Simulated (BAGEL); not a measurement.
# triplet CH2Se at 6 levels

Wanted: a comparison of 6 runs (UHF/3-21G, ROHF/6-31G*, UHF/6-31G*, ROHF/def2-TZVPP, UHF/def2-TZVPP, CASPT2(12,10)/def2-TZVPP) of triplet CH2Se. 

The calculation is run with BAGEL 1.2.2.

4 further runs of the same task are left out: 4 that didn't finish.

## (1) Starting point

CH2Se has 4 atoms, charge 0, and is taken as a triplet. As SMILES of the parent species, `C=[Se]`. The coordinates come from a PBE0-D4/def2-TZVP relaxation. That shape belongs to the parent species and isn't relaxed for this state.

Bond lengths: C1–Se2 1.741 Å, C1–H3 1.087 Å, C1–H4 1.087 Å. Angles: Se2–C1–H3 121.8°, Se2–C1–H4 121.8°, H3–C1–H4 116.4°.

## (2) A single-point energy at UHF/3-21G (density fitting with cc-pvqz-jkfit) (run 1)

Contents of calc.json:

```json
{ "bagel": [

{
  "title": "molecule",
  "basis": "3-21g",
  "df_basis": "cc-pvqz-jkfit",
  "angstrom": true,
  "geometry": [
    { "atom": "C", "xyz": [   -0.129440,   -0.027430,   -0.068180 ] },
    { "atom": "Se", "xyz": [    1.384110,    0.293380,    0.729180 ] },
    { "atom": "H", "xyz": [   -0.586530,   -1.013730,   -0.053570 ] },
    { "atom": "H", "xyz": [   -0.668140,    0.747780,   -0.607410 ] }
  ]
},
{ "title": "uhf", "nopen": 2 },
{ "title": "print", "file": "orbitals.molden", "orbitals": true }

]}
```

Started as:

```
BAGEL_NUM_THREADS=1 BAGEL calc.json > calc.out
```

Output:

```text
* using 1 threads per process

  ===============================================================
  ===============================================================

  *** Geometry ***

  { "atom" : "C", "xyz" : [     -0.244606,     -0.051835,     -0.128842 ] },
  { "atom" : "Se", "xyz" : [      2.615589,      0.554408,      1.377950 ] },
  { "atom" : "H", "xyz" : [     -1.108381,     -1.915672,     -0.101233 ] },
  { "atom" : "H", "xyz" : [     -1.262602,      1.413099,     -1.147839 ] },

  Number of auxiliary basis functions:      426

  Since a DF basis is specified, we compute 2- and 3-index integrals:
    o Being stored without compression. Storage requirement is 0.004 GB

  Number of basis functions:       35
  Number of electrons      :       42

    * METHOD: MOLECULE                             0.11

  *** Open-shell HF ***

  === Nuclear Repulsion ===
    82.5950507339

      * DIIS with orbital gradients will be used.

  === UHF iteration (3-21g) ===
      0      -2427.17463471          0.03013808           0.03
      1      -2427.21118717          0.01362242           0.03
      2      -2427.22002972          0.00661337           0.03
[... 11 lines of this table left out ...]
     14      -2427.22498235          0.00000001           0.03
    * SCF iteration converged.

    * S^2 (UHF) is 2.0119

    * Permanent dipole moment:
           (    0.225882,     0.047882,     0.119011) a.u.

    * METHOD: UHF                                  0.57

    * METHOD: PRINT                                0.00

  ===============================================================
```

It took 0.93 s on 1 thread of Arm Neoverse V2, shared host; peak memory 0.081 GiB.

## (3) The energy at ROHF/6-31G(d) (density fitting with cc-pvqz-jkfit, spherical functions) (run 2)

Contents of input.json:

```json
{ "bagel": [

{
  "title": "molecule",
  "basis": "6-31gs.json",
  "df_basis": "cc-pvqz-jkfit",
  "angstrom": "true",
  "geometry": [
    { "atom": "C", "xyz": [   -0.129440,   -0.027430,   -0.068180 ] },
    { "atom": "Se", "xyz": [    1.384110,    0.293380,    0.729180 ] },
    { "atom": "H", "xyz": [   -0.586530,   -1.013730,   -0.053570 ] },
    { "atom": "H", "xyz": [   -0.668140,    0.747780,   -0.607410 ] }
  ]
},
{
  "title": "rohf",
  "nopen": 2
},
{
  "title": "print",
  "file": "orbitals.molden",
  "orbitals": "true"
}

]}
```

The basis set 6-31G* is read from a file made from the Basis Set Exchange's data (not shown).

Started as:

```
BAGEL_NUM_THREADS=1 BAGEL input.json > input.out
```

Output:

```text
* using 1 threads per process

  ===============================================================
  ===============================================================

  *** Geometry ***

  { "atom" : "C", "xyz" : [     -0.244606,     -0.051835,     -0.128842 ] },
  { "atom" : "Se", "xyz" : [      2.615589,      0.554408,      1.377950 ] },
  { "atom" : "H", "xyz" : [     -1.108381,     -1.915672,     -0.101233 ] },
  { "atom" : "H", "xyz" : [     -1.262602,      1.413099,     -1.147839 ] },

  Number of auxiliary basis functions:      426

  Since a DF basis is specified, we compute 2- and 3-index integrals:
    o Being stored without compression. Storage requirement is 0.009 GB

  Number of basis functions:       50
  Number of electrons      :       42

    * METHOD: MOLECULE                             0.14

  *** Open-shell HF ***

  === Nuclear Repulsion ===
    82.5950507339

      * DIIS with orbital gradients will be used.

  === ROHF iteration (6-31gs.json) ===
      0      -2438.43655215          0.02304820           0.06
      1      -2438.47394534          0.01139573           0.07
      2      -2438.48351683          0.00567479           0.06
[... 12 lines of this table left out ...]
     15      -2438.48910728          0.00000001           0.05
    * SCF iteration converged.

    * S^2 (ROHF) is 2.0000

    * Permanent dipole moment:
           (    0.330473,     0.070050,     0.174108) a.u.

    * METHOD: ROHF                                 1.02

    * METHOD: PRINT                                0.01

  ===============================================================
```

It took 1.4 s on 1 thread of Arm Neoverse V2, shared host; peak memory 0.081 GiB.

Runs 3 to 4 aren't shown in full; the table further down has their settings and results.

## (4) A single-point energy at UHF/def2-TZVPP (density fitting with cc-pvqz-jkfit) (run 5)

Contents of input.json:

```json
{ "bagel" : [

{
  "title" : "molecule",
  "basis" : "tzvpp",
  "df_basis" : "cc-pvqz-jkfit",
  "angstrom" : true,
  "geometry" : [
    { "atom" : "C", "xyz" : [   -0.129440,   -0.027430,   -0.068180 ] },
    { "atom" : "Se", "xyz" : [    1.384110,    0.293380,    0.729180 ] },
    { "atom" : "H", "xyz" : [   -0.586530,   -1.013730,   -0.053570 ] },
    { "atom" : "H", "xyz" : [   -0.668140,    0.747780,   -0.607410 ] }
  ]
},
{
  "title" : "uhf",
  "nopen" : 2
},
{
  "title" : "print",
  "file" : "orbitals.molden",
  "orbitals" : true
}

]}
```

Started as:

```
BAGEL_NUM_THREADS=1 BAGEL input.json > input.out
```

Output:

```text
* using 1 threads per process

  ===============================================================
  ===============================================================

  *** Geometry ***

  { "atom" : "C", "xyz" : [     -0.244606,     -0.051835,     -0.128842 ] },
  { "atom" : "Se", "xyz" : [      2.615589,      0.554408,      1.377950 ] },
  { "atom" : "H", "xyz" : [     -1.108381,     -1.915672,     -0.101233 ] },
  { "atom" : "H", "xyz" : [     -1.262602,      1.413099,     -1.147839 ] },

  Number of auxiliary basis functions:      426

  Since a DF basis is specified, we compute 2- and 3-index integrals:
    o Being stored without compression. Storage requirement is 0.039 GB

  Number of basis functions:      107
  Number of electrons      :       42

    * METHOD: MOLECULE                             0.20

  *** Open-shell HF ***

  === Nuclear Repulsion ===
    82.5950507339

      * DIIS with orbital gradients will be used.

  === UHF iteration (tzvpp) ===
      0      -2438.71768584          0.02888219           0.15
      1      -2438.78997567          0.01567400           0.15
      2      -2438.81064236          0.00873848           0.15
[... 13 lines of this table left out ...]
     16      -2438.82268124          0.00000001           0.15
    * SCF iteration converged.

    * S^2 (UHF) is 2.0285

    * Permanent dipole moment:
           (    0.271453,     0.057540,     0.143014) a.u.

    * METHOD: UHF                                  2.79

    * METHOD: PRINT                                0.02

  ===============================================================
```

Wall time 3.3 s (1 thread of Arm Neoverse V2, shared host); peak memory 0.12 GiB.

## (5) The energy at CASPT2(12,10)/def2-TZVPP (density fitting with cc-pvqz-jkfit) (run 6)

Contents of input.json:

```json
{ "bagel": [

{
  "title": "molecule",
  "basis": "tzvpp",
  "df_basis": "cc-pvqz-jkfit",
  "angstrom": true,
  "geometry": [
    { "atom": "C", "xyz": [      -0.129440,      -0.027430,      -0.068180 ] },
    { "atom": "Se", "xyz": [       1.384110,       0.293380,       0.729180 ] },
    { "atom": "H", "xyz": [      -0.586530,      -1.013730,      -0.053570 ] },
    { "atom": "H", "xyz": [      -0.668140,       0.747780,      -0.607410 ] }
  ]
},

{
  "title": "hf"
},

{
  "title": "casscf",
  "nstate": 1,
  "nact": 10,
  "nclosed": 15,
  "nspin": 2,
  "maxiter": 200,
  "natocc": true
},

{
  "title": "print",
  "file": "orbitals.molden",
  "orbitals": true
},

{
  "title": "smith",
  "method": "caspt2",
  "ms": true,
  "xms": true,
  "sssr": true,
  "shift": 0.0,
  "ncore": 10
}

]}
```

Started as:

```
BAGEL_NUM_THREADS=1 BAGEL input.json > input.out
```

Output:

```text
* using 1 threads per process

  ===============================================================
  ===============================================================

  *** Geometry ***

  { "atom" : "C", "xyz" : [     -0.244606,     -0.051835,     -0.128842 ] },
  { "atom" : "Se", "xyz" : [      2.615589,      0.554408,      1.377950 ] },
  { "atom" : "H", "xyz" : [     -1.108381,     -1.915672,     -0.101233 ] },
  { "atom" : "H", "xyz" : [     -1.262602,      1.413099,     -1.147839 ] },

[... 23 lines left out ...]
    * SCF iteration converged.
[... 1 line left out ...]
    * Permanent dipole moment:
[... 22 lines left out ...]
    * Second-order optimization converged. *
[... 11 lines left out ...]
     * ci vector, state   0, <S^2> = 2.0000
[... 19 lines left out ...]
    * Zeroth order energy : state  0       -6.7500948221

    * CASPT2 iteration is performed using redundant basis

      ---- iteration ----

        0    -0.35223524     0.00482734      0.50
        1    -0.35388829     0.00063283      0.51
        2    -0.35394411     0.00009185      0.52
        3    -0.35394483     0.00001149      0.52
        4    -0.35394486     0.00000203      0.51
        5    -0.35394486     0.00000028      0.51

      -------------------

    * CASPT2 energy : state  0    -2439.2362337058
        reference weight              0.9006311229

    * METHOD: SMITH                               12.29

  ===============================================================
```

Wall time 25 s (1 thread of Arm Neoverse V2, shared host); peak memory 3.6 GiB.

## (6) The series

| run | level | iteration cap | active rule | energy (Eh) | dipole moment (D) | ⟨S²⟩ | wall time |
| --- | --- | --- | --- | --- | --- | --- | --- |
| 1 | UHF/3-21G (density fitting with cc-pvqz-jkfit) | – | – | -2427.224982 | 0.66 | 2.012 | 0.93 s |
| 2 | ROHF/6-31G* (density fitting with cc-pvqz-jkfit, spherical functions) | – | – | -2438.489107 | 0.97 | 2.000 | 1.4 s |
| 3 | UHF/6-31G* (density fitting with cc-pvqz-jkfit, spherical functions) | – | – | -2438.497036 | 0.93 | 2.021 | 1.4 s |
| 4 | ROHF/def2-TZVPP (density fitting with cc-pvqz-jkfit) | – | – | -2438.813047 | 0.84 | 2.000 | 2.8 s |
| 5 | UHF/def2-TZVPP (density fitting with cc-pvqz-jkfit) | – | – | -2438.822681 | 0.79 | 2.029 | 3.3 s |
| 6 | CASPT2(12,10)/def2-TZVPP (density fitting with cc-pvqz-jkfit) | 200 | valence | -2439.236234 | – | – | 25 s |

## (7) Summary of results

| quantity | value |
| --- | --- |
| run 6: total energy | -2439.23623 Eh |

What this shows: Over runs 1, 2, 3, 4, 5 the dipole moment (its size) runs from 0.66 D (UHF/3-21G) to 0.97 D (ROHF/6-31G*). The two ends differ in method and basis. All runs together took 35 s, the longest 25 s.
